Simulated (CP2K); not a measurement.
**GeSi2H6F (SMILES [F][Ge]([SiH3])[SiH3]): a chain of runs**

Aim: a structure relaxation (MNDO), then a geometry optimisation, then a band of images between two shapes (MNDO) of GeSi2H6F. 

The results are computed with CP2K 2026.2.

8 further runs of the same task are left out: 1 that didn't finish, 7 set aside as unsound or not needed.

## 1. The molecule

GeSi2H6F has 10 atoms, charge 0, and is taken as a doublet. SMILES: `[F][Ge]([SiH3])[SiH3]`. Geometry: a rough force-field guess. The run starts from this shape.

Bond lengths: F1–Ge2 1.803 Å, Ge2–Si3 2.314 Å, Ge2–Si4 2.323 Å, Si3–H5 1.466 Å, Si3–H6 1.466 Å, Si3–H7 1.531 Å, Si4–H8 1.469 Å, Si4–H9 1.544 Å, Si4–H10 1.406 Å. Some angles: F1–Ge2–Si3 110.4°, F1–Ge2–Si4 106.7°, Si3–Ge2–Si4 108.7°, Ge2–Si3–H5 109.9°, Ge2–Si3–H6 110.4°, Ge2–Si3–H7 108.0°, Ge2–Si4–H8 108.3°, Ge2–Si4–H9 108.3°, Ge2–Si4–H10 112.8°, H5–Si3–H6 111.5°.

## 2. A structure relaxation at MNDO (run 1)

Contents of job.inp:

```
&GLOBAL
    PROJECT_NAME job
    RUN_TYPE GEO_OPT
    PRINT_LEVEL LOW
&END GLOBAL

&FORCE_EVAL
    METHOD QUICKSTEP
    &DFT
        MULTIPLICITY 2
        LSD T
        &QS
            METHOD MNDO
            EPS_DEFAULT 1.0E-10
            &SE
                &COULOMB
                    CUTOFF [angstrom] 50
                    RC_RANGE [angstrom] 0
                &END COULOMB
                &EXCHANGE
                    CUTOFF [angstrom] 50
                    RC_RANGE [angstrom] 0
                &END EXCHANGE
            &END SE
        &END QS
        &POISSON
            PERIODIC NONE
            POISSON_SOLVER ANALYTIC
        &END POISSON
        ! SCF settings
        &SCF
            SCF_GUESS ATOMIC
            EPS_SCF 1.0E-07
            MAX_SCF 80
            ADDED_MOS 4
            &DIAGONALIZATION
                ALGORITHM STANDARD
            &END DIAGONALIZATION
            &MIXING
                METHOD DIRECT_P_MIXING
                ALPHA 0.4
            &END MIXING
        &END SCF
        ! extra output
        &PRINT
            &MOMENTS
                PERIODIC F
                REFERENCE COM
                MAX_MOMENT 1
            &END MOMENTS
            &MULLIKEN OFF
            &END MULLIKEN
            &HIRSHFELD OFF
            &END HIRSHFELD
        &END PRINT
    &END DFT
    &SUBSYS
        ! vacuum box
        &CELL
            ABC 18.4 21 20.9
            PERIODIC NONE
        &END CELL
        &COORD
            SCALED T
            F    0.52639402   0.42672381   0.41922488
            Ge   0.46480707   0.47286667   0.46777033
            Si   0.48271467   0.58060476   0.45057416
            Si   0.49252446   0.44986190   0.57370813
            H    0.47016033   0.59583810   0.38300478
            H    0.43555163   0.61817619   0.49264115
            H    0.56180707   0.59617143   0.46710048
            H    0.47870924   0.38182381   0.58470335
            H    0.43976359   0.48744286   0.61699522
            H    0.56444837   0.46576667   0.58992344
        &END COORD
    &END SUBSYS
&END FORCE_EVAL

! ionic moves
&MOTION
    &GEO_OPT
        OPTIMIZER LBFGS
        MAX_ITER 100
        MAX_FORCE 4.5E-04
        RMS_FORCE 3.0E-04
    &END GEO_OPT
    &PRINT
        &TRAJECTORY
            &EACH
                GEO_OPT 1
            &END EACH
        &END TRAJECTORY
        &FORCES ON
            &EACH
                GEO_OPT 1
            &END EACH
        &END FORCES
        &RESTART OFF
        &END RESTART
        &RESTART_HISTORY OFF
        &END RESTART_HISTORY
    &END PRINT
&END MOTION
```

Launch:

```sh
$ OMP_NUM_THREADS=1 cp2k.psmp -i job.inp -o job.out
```

What it wrote:

```text
CP2K| version string:                                       CP2K version 2026.2
 CP2K| Input file name                                                   job.inp

 GLOBAL| Basis set file name                                           BASIS_SET
 GLOBAL| Potential file name                                           POTENTIAL
 GLOBAL| Coordinate file name                                      __STD_INPUT__
 GLOBAL| Method name                                                        CP2K
 GLOBAL| Project name                                                        job
 GLOBAL| Run type                                                        GEO_OPT
 GLOBAL| FFT library                                                       FFTW3
 GLOBAL| Diagonalization library                                       ScaLAPACK
 GLOBAL| Global print level                                                  LOW
 GLOBAL| Total number of message passing processes                             1
 GLOBAL| Number of threads for this process                                    1
 GLOBAL| CPU model name                                 Intel(R) Xeon(R) 6975P-C

 GENERATE|  Preliminary Number of Bonds generated:                             0
 GENERATE|  Achieved consistency in connectivity generation.

                                   2008 - 2015

 SEMIEMPIRICAL|                             Coulomb Integral cutoff/taper values
 SEMIEMPIRICAL| Cutoff [a.u.]                                             94.486
 SEMIEMPIRICAL| Taper  [a.u.]                                             94.486
 SEMIEMPIRICAL| Range  [a.u.]                                              0.000

 SEMIEMPIRICAL|                            Exchange Integral cutoff/taper values
 SEMIEMPIRICAL| Cutoff [a.u.]                                             94.486
 SEMIEMPIRICAL| Taper  [a.u.]                                             94.486
 SEMIEMPIRICAL| Range  [a.u.]                                              0.000

 TOTAL NUMBERS AND MAXIMUM NUMBERS

  Total number of            - Atomic kinds:                                   4
                             - Atoms:                                         10
                             - Shell sets:                                    14
                             - Shells:                                        14
                             - Primitive Cartesian functions:                 84
                             - Cartesian basis functions:                     22
                             - Spherical basis functions:                     22

  Maximum angular momentum of the orbital basis functions:                     1

 SCF PARAMETERS         Density guess:                                    ATOMIC
                        --------------------------------------------------------
                        max_scf:                                              80
                        max_scf_history:                                       0
                        max_diis:                                              4
                        --------------------------------------------------------
                        eps_scf:                                        1.00E-07
                        eps_scf_history:                                0.00E+00
                        eps_diis:                                       1.00E-01
                        eps_eigval:                                     1.00E-05
                        --------------------------------------------------------
                        level_shift [a.u.]:                             0.000000
                        added MOs                                         4    4
                        --------------------------------------------------------
                        Mixing method:                           DIRECT_P_MIXING
                        --------------------------------------------------------
                        No outer SCF

 *******************************************************************************
 ***                     STARTING GEOMETRY OPTIMIZATION                      ***
 ***                                 L-BFGS                                  ***
 *******************************************************************************

 L-BFGS| RUNNING THE L-BFGS-B CODE
 L-BFGS| Machine precision = 2.220D-16

 L-BFGS| N =           30    M =            5
 L-BFGS| This problem is unconstrained.

 L-BFGS| At X0         0 variables are exactly at the bounds

 --------------------------
 OPTIMIZATION STEP:      1
 --------------------------

 Extrapolation method: initial_guess

 Spin 1

 Number of electrons:                                                         13
 Number of occupied orbitals:                                                 13
 Number of molecular orbitals:                                                17

 Spin 2

 Number of electrons:                                                         12
 Number of occupied orbitals:                                                 12
 Number of molecular orbitals:                                                16

 Number of orbital functions:                                                 22
 Number of independent orbital functions:                                     22

 SCF WAVEFUNCTION OPTIMIZATION

[... 47 lines left out ...]
 SE_DIPOLE| Dipole type                                             non-periodic
[... 77 lines left out ...]
 SE_DIPOLE| Derivative [a.u.]       0.00000000       0.00000000       0.00000000
[... 85 lines left out ...]
 OPT| Maximum step size is converged                                          NO
[... 80 lines left out ...]
 SE_DIPOLE| Dipole type                                             non-periodic
[... 29 lines left out ...]
 OPT| Convergence limit for RMS gradient                            0.0003000000
[... 87 lines left out ...]
 OPT| Convergence limit for maximum step size                       0.0030000000
[... 77 lines left out ...]
  Heat of formation [kcal/mol]:                               -10.85480071399150
[... 28 lines left out ...]
 OPT| Maximum gradient is converged                                           NO
[... 83 lines left out ...]
 OPT| Total energy [hartree]                                      -30.0679738579
[... 80 lines left out ...]
  Total energy [eV]:                                         -818.23321748124965
[... 30 lines left out ...]
 OPT| Convergence limit for maximum gradient                        0.0004500000
[... 79 lines left out ...]
 SE_DIPOLE| Derivative [a.u.]       0.00000000       0.00000000       0.00000000
[... 86 lines left out ...]
 OPT| Maximum step size is converged                                          NO
[... 76 lines left out ...]
 SE_DIPOLE| Dipole type                                             non-periodic
[... 29 lines left out ...]
 OPT| Convergence limit for RMS gradient                            0.0003000000
[... 83 lines left out ...]
 OPT| Convergence limit for maximum step size                       0.0030000000
[... 74 lines left out ...]
  Heat of formation [kcal/mol]:                               -13.03895109246726
[... 28 lines left out ...]
 OPT| Maximum gradient is converged                                           NO
[... 78 lines left out ...]
 OPT| Total energy [hartree]                                      -30.0715039204
[... 80 lines left out ...]
  Step     Update method      Time    Convergence         Total energy    Change
[... 52 lines left out ...]
 OPT| Convergence limit for RMS step size                           0.0015000000
[... 68 lines left out ...]
 SE_DIPOLE| Moment [a.u.]           0.06469965      -0.59301228      -0.61858383
[... 29 lines left out ...]
 OPT| RMS gradient is converged                                              YES
[... 76 lines left out ...]
 OPT| Maximum step size is converged                                          NO
[... 69 lines left out ...]
 SE_DIPOLE| Dipole type                                             non-periodic
[... 29 lines left out ...]
 OPT| Convergence limit for RMS gradient                            0.0003000000
[... 76 lines left out ...]
 OPT| Convergence limit for maximum step size                       0.0030000000
[... 69 lines left out ...]
  Heat of formation [kcal/mol]:                               -14.76160447229929
[... 28 lines left out ...]
 OPT| Maximum gradient is converged                                           NO
[... 74 lines left out ...]
 OPT| Total energy [hartree]                                      -30.0736751640
[... 71 lines left out ...]
  Total energy [eV]:                                         -818.34640926714360
[... 30 lines left out ...]
 OPT| Convergence limit for maximum gradient                        0.0004500000
[... 65 lines left out ...]
 SE_DIPOLE| Derivative [a.u.]       0.00000000       0.00000000       0.00000000
[... 74 lines left out ...]
 OPT| Maximum step size is converged                                          NO
[... 66 lines left out ...]
 SE_DIPOLE| Dipole type                                             non-periodic
[... 29 lines left out ...]
 OPT| Convergence limit for RMS gradient                            0.0003000000
[... 77 lines left out ...]
 OPT| Convergence limit for maximum step size                       0.0030000000
[... 68 lines left out ...]
  Heat of formation [kcal/mol]:                               -14.77397166747487
[... 28 lines left out ...]
 OPT| Maximum gradient is converged                                          YES
[... 73 lines left out ...]
 OPT| Total energy [hartree]                                      -30.0736926794
[... 72 lines left out ...]
  Total energy [eV]:                                         -818.34682910113418
[... 30 lines left out ...]
 OPT| Convergence limit for maximum gradient                        0.0004500000
[... 64 lines left out ...]
 SE_DIPOLE| Derivative [a.u.]       0.00000000       0.00000000       0.00000000
[... 1 line left out ...]
 ENERGY| Total FORCE_EVAL ( QS ) energy [hartree]            -30.073694429340200

 L-BFGS| At iterate   41    f= -3.00737D+01    |proj g|=  1.48366D-04

 OPT| **************************************************************************
 OPT| Step number                                                             41
 OPT| Optimization method                                                  LBFGS
 OPT| Total energy [hartree]                                      -30.0736944293
 OPT| Effective energy change [hartree]                            -0.0000005145
 OPT| Decrease in energy                                                     YES
 OPT| Used time [s]                                                        0.031
 OPT|
 OPT| Maximum step size                                             0.0010784265
 OPT| Convergence limit for maximum step size                       0.0030000000
 OPT| Maximum step size is converged                                         YES
 OPT|
 OPT| RMS step size                                                 0.0004953403
 OPT| Convergence limit for RMS step size                           0.0015000000
 OPT| RMS step size is converged                                             YES
 OPT|
 OPT| Maximum gradient                                              0.0001483662
 OPT| Convergence limit for maximum gradient                        0.0004500000
 OPT| Maximum gradient is converged                                          YES
 OPT|
 OPT| RMS gradient                                                  0.0000566605
 OPT| Convergence limit for RMS gradient                            0.0003000000
 OPT| RMS gradient is converged                                              YES
 OPT| **************************************************************************
 OPT| Estimated peak process memory after this step [MiB]                    188

 *******************************************************************************
 ***                    GEOMETRY OPTIMIZATION COMPLETED                      ***
 *******************************************************************************

 write_final_structure: Optimization converged, writing XYZ file gladly:
  job-FINAL-1_41.xyz

 write_final_structure: Optimization converged, writing CIF file gladly:
  job-FINAL-1_41.cif

 write_final_structure: Done!

                    Reevaluating energy at the minimum

 Extrapolation method: ASPC

 Spin 1

 Number of electrons:                                                         13
 Number of occupied orbitals:                                                 13
 Number of molecular orbitals:                                                17

 Spin 2

 Number of electrons:                                                         12
 Number of occupied orbitals:                                                 12
 Number of molecular orbitals:                                                16

 Number of orbital functions:                                                 22
 Number of independent orbital functions:                                     22

 SCF WAVEFUNCTION OPTIMIZATION

  Step     Update method      Time    Convergence         Total energy    Change
  ------------------------------------------------------------------------------
     1 P_Mix/Diag. 0.40E+00    0.0     0.00022672       -30.0736934752 -3.01E+01
     2 P_Mix/Diag. 0.40E+00    0.0     0.00015957       -30.0736937763 -3.01E-07
     3 DIIS/Diag.  0.20E-04    0.0     0.00015713       -30.0736939928 -2.16E-07
     4 DIIS/Diag.  0.97E-05    0.0     0.00001459       -30.0736944261 -4.33E-07
     5 DIIS/Diag.  0.16E-04    0.0     0.00001050       -30.0736944213  4.83E-09
     6 DIIS/Diag.  0.12E-04    0.0     0.00003283       -30.0736944246 -3.31E-09
     7 DIIS/Diag.  0.12E-05    0.0     0.00000454       -30.0736944293 -4.66E-09
     8 DIIS/Diag.  0.33E-06    0.0     0.00000162       -30.0736944293 -4.84E-11
     9 DIIS/Diag.  0.20E-06    0.0     0.00000046       -30.0736944293 -9.02E-12
    10 DIIS/Diag.  0.17E-06    0.0     0.00000018       -30.0736944293 -1.88E-12
    11 DIIS/Diag.  0.15E-06    0.0     0.00000068       -30.0736944293 -5.76E-13
    12 DIIS/Diag.  0.12E-06    0.0     0.00000046       -30.0736944293 -1.46E-12
    13 DIIS/Diag.  0.98E-07    0.0     0.00000018       -30.0736944293  6.32E-13
    14 DIIS/Diag.  0.79E-07    0.0     0.00000012       -30.0736944293 -3.59E-13
    15 DIIS/Diag.  0.66E-07    0.0     0.00000011       -30.0736944293 -2.42E-13
    16 DIIS/Diag.  0.55E-07    0.0     0.00000004       -30.0736944293 -1.53E-13

  *** SCF run converged in    16 steps ***

  Core-core repulsion energy [eV]:                           1216.86106712316428
  Core Hamiltonian energy [eV]:                             -1281.64591940539003
  Two-electron integral energy [eV]:                        -1507.12398163864555
  Electronic energy [eV]:                                   -2035.20791022471280

  Total energy [eV]:                                         -818.34684310154842

  Atomic reference energy [eV]:                               817.70606793876254
  Heat of formation [kcal/mol]:                               -14.77662746166753

 SE_DIPOLE| Dipole type                                             non-periodic
 SE_DIPOLE| Moment [a.u.]           0.10632836      -0.59164746      -0.63131425
 SE_DIPOLE| Moment [Debye]          0.27025970      -1.50381770      -1.60464062
 SE_DIPOLE| Derivative [a.u.]       0.00000000       0.00000000       0.00000000

 ENERGY| Total FORCE_EVAL ( QS ) energy [hartree]            -30.073694429339962

 MEMORY| Estimated peak process memory [MiB]                                 189

 -------------------------------------------------------------------------------
 -                                                                             -
 -                                T I M I N G                                  -
 -                                                                             -
 -------------------------------------------------------------------------------
 SUBROUTINE                       CALLS  ASD         SELF TIME        TOTAL TIME
                                MAXIMUM       AVERAGE  MAXIMUM  AVERAGE  MAXIMUM
 CP2K                                 1  1.0    0.003    0.003    1.928    1.928
 cp_geo_opt                           1  2.0    0.000    0.000    1.922    1.922
 geoopt_lbfgs                         1  3.0    0.001    0.001    1.922    1.922
 cp_eval_at                          47  5.0    0.005    0.005    1.910    1.910
 cp_opt_gopt_step                    41  4.0    0.005    0.005    1.889    1.889
 qs_forces                           46  6.0    0.003    0.003    1.874    1.874
 qs_energies                         47  7.0    0.002    0.002    1.831    1.831
 scf_env_do_scf                      47  8.0    0.001    0.001    1.737    1.737
 scf_env_do_scf_inner_loop          949  9.0    0.034    0.034    1.736    1.736
 qs_scf_new_mos                     949 10.0    0.008    0.008    1.310    1.310
 calculate_dm_sparse               1990 11.0    0.005    0.005    0.810    0.810
 cp_dbcsr_plus_fm_fm_t             1990 12.0    0.010    0.010    0.803    0.803
 dbcsr_multiply_generic            1990 13.0    0.036    0.036    0.605    0.605
 rebuild_ks_matrix                  995 10.8    0.001    0.001    0.358    0.358
 build_se_fock_matrix               995 11.8    0.006    0.006    0.357    0.357
 -------------------------------------------------------------------------------

 -------------------------------------------------------------------------------
```

It took 2.8 s on 1 thread of Intel Xeon 6975P-C (Granite Rapids), shared host; peak memory 0.19 GiB.

Steps, from the record of the run:

```csv
step,energy from the first frame kept (eV),largest force (eV/Å)
1,0.0000,1.9578
3,-0.1947,0.5877
5,-0.2475,0.2542
7,-0.3015,0.4028
9,-0.3198,0.1744
11,-0.3436,0.2779
13,-0.3601,0.1928
15,-0.3715,0.2742
17,-0.3806,0.2481
19,-0.3893,0.5204
21,-0.3965,0.0688
23,-0.4001,0.0959
25,-0.4013,0.0363
27,-0.4017,0.0314
29,-0.4020,0.0218
31,-0.4023,0.0873
33,-0.4026,0.0148
35,-0.4028,0.0375
37,-0.4030,0.0167
39,-0.4031,0.0169
41,-0.4032,0.0081
42,-0.4032,0.0081
```

After the run. Bond lengths: F1–Ge2 1.741 Å, Ge2–Si3 2.328 Å, Ge2–Si4 2.328 Å, Si3–H5 1.374 Å, Si3–H6 1.377 Å, Si3–H7 1.376 Å, Si4–H8 1.374 Å, Si4–H9 1.377 Å, Si4–H10 1.376 Å. Some angles: F1–Ge2–Si3 114.8°, F1–Ge2–Si4 114.7°, Si3–Ge2–Si4 130.5°, Ge2–Si3–H5 112.2°, Ge2–Si3–H6 109.7°, Ge2–Si3–H7 110.0°, Ge2–Si4–H8 112.3°, Ge2–Si4–H9 109.7°, Ge2–Si4–H10 110.0°, H5–Si3–H6 108.2°.

(Continued in part 2 of 3.)
